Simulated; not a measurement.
**Ca2Os3C2: what a guessed cell relaxes into**

Where does this trial cell of Ca2Os3C2 go when cell and atoms are let free?

Method: DFT PBE, scalar-relativistic, plane waves, PAW.

### 1 Starting point

It takes space group P6/mmm (No. 191, hexagonal). The conventional cell has a = 3.772 Å, b = 3.772 Å, c = 6.508 Å, α = 90.00°, β = 90.00°, γ = 120.00°. Ca (site symmetry -6m2) is surrounded by 3 Ca at 2.18 Å. Around Os (site symmetry 6mm) lie 1 Os at 1.76 Å. Around Os (site symmetry 6/mmm) lie 2 Os at 1.76 Å and 6 C at 2.18 Å. C (site symmetry -6m2) has 3 C at 2.18 Å and 3 Os at 2.18 Å in its first shell of neighbours.

As a file:

```cif
data_structure
_symmetry_space_group_name_H-M 'P 1'
_symmetry_Int_Tables_number 1
_cell_length_a 3.7725
_cell_length_b 3.7725
_cell_length_c 6.5085
_cell_angle_alpha 90.000
_cell_angle_beta 90.000
_cell_angle_gamma 120.000
_cell_volume 80.22
loop_
_atom_site_label
_atom_site_type_symbol
_atom_site_fract_x
_atom_site_fract_y
_atom_site_fract_z
_atom_site_occupancy
Ca1 Ca 0.33333 0.66667 0.50000 1
Ca2 Ca 0.66667 0.33333 0.50000 1
Os1 Os 0.00000 0.00000 0.72939 1
Os2 Os 0.00000 0.00000 0.27061 1
Os3 Os 0.00000 0.00000 0.00000 1
C1 C 0.33333 0.66667 0.00000 1
C2 C 0.66667 0.33333 0.00000 1
```

The cell is invented: random cell by space group and Wyckoff sites (P6/mmm, No. 191). Its size is a rough estimate.

### 2 A first look at the guess

input.yaml reads:

```yaml
crystal:
  lattice:
    - [3.77248885, 0.0, 0.0]
    - [-1.88624443, 3.26707118, 0.0]
    - [0.0, 0.0, 6.50849897]
  atoms:
    - { symbol: Ca, position: [0.33333333, 0.66666667, 0.5] }
    - { symbol: Ca, position: [0.66666667, 0.33333333, 0.5] }
    - { symbol: Os, position: [0.0, 0.0, 0.72939494] }
    - { symbol: Os, position: [0.0, 0.0, 0.27060506] }
    - { symbol: Os, position: [0.0, 0.0, 0.0] }
    - { symbol: C, position: [0.33333333, 0.66666667, 0.0] }
    - { symbol: C, position: [0.66666667, 0.33333333, 0.0] }
basis:
  ecutwfc: 420
kpoints:
  mp_grid: { grid: [6, 6, 4] }
hamiltonian:
  xc: pbe
scf:
  occupations: { method: gaussian, width: 0.1 }
  lower_state_search: "off"
output:
  forces: true
  stress: true
  eigenvalues: true
```

Started as:

```
$ dft run input.yaml --threads 1 --pin off --max-ram 2560MiB --backend cpu --events-out ev --progress --plain --runs-dir out
```

The log of the run, cut to the lines that bear on the results:

```text
Warning: RAYON_NUM_THREADS=1 ignored (pool sized by the plan → 1); use --threads N
[...]
Pseudopotentials: kind: paw
Pseudopotential: Ca, paw, valence charge 10, recommended cutoff 420 eV (normal), Ca.paw
Pseudopotential: Os, paw, valence charge 16, recommended cutoff 420 eV (normal), Os.paw
Pseudopotential: C, paw, valence charge 4, recommended cutoff 420 eV (normal), C.paw
Functional definition: PBE
[...]
Crystal: 7 atoms, lattice volume = 80.217 Å³
Basis set: ecut = 420 eV, 1581 PW (Γ), exchange–correlation on 54×54×90 points (8 copies of the dense FFT grid, shifted against one another)
Bands: 46, of which v1, the nominal top of the filled ones, is band 38 counted from 1 (37 counted from 0)
Symmetry: 24 space group operations
[...]
E sigma→0 (E₀):  -38250.460962 eV
Entropy (-TS):   -0.029229 eV (-4.176 meV/atom)
Fermi energy:    21.168185 eV
[...]
--- Forces (eV/Å), atoms counted from 1 ---
  atom   1  Ca     0.00000000    -0.00000000     0.00000000
  atom   2  Ca    -0.00000000     0.00000000     0.00000000
  atom   3  Os     0.00000000     0.00000000   -41.65794097
  atom   4  Os     0.00000000     0.00000000    41.65794097
  atom   5  Os     0.00000000     0.00000000     0.00000000
  atom   6  C     -0.00000000     0.00000000     0.00000000
  atom   7  C      0.00000000    -0.00000000     0.00000000
[...]
--- Stress (GPa, compression-positive) ---
       76.449121      -0.000000       0.000000
        0.000000      76.449121       0.000000
        0.000000       0.000000     349.800872
  P = ⅓ Tr σ = 167.5664 GPa (1675.664 kbar)
--- Band table (eV; the first three rows and the last of 21) ---
[...]
```

Wall time 7.5 s (1 thread of Intel Xeon at 2.80GHz (Skylake/Cascade Lake), shared host); peak memory 0.44 GiB.

The probe gives pressure 167.6 GPa, largest force 41.66 eV/Å, gap on this mesh none (metal). A cheap, loose relaxation comes first.

[end of part 1 of 3]
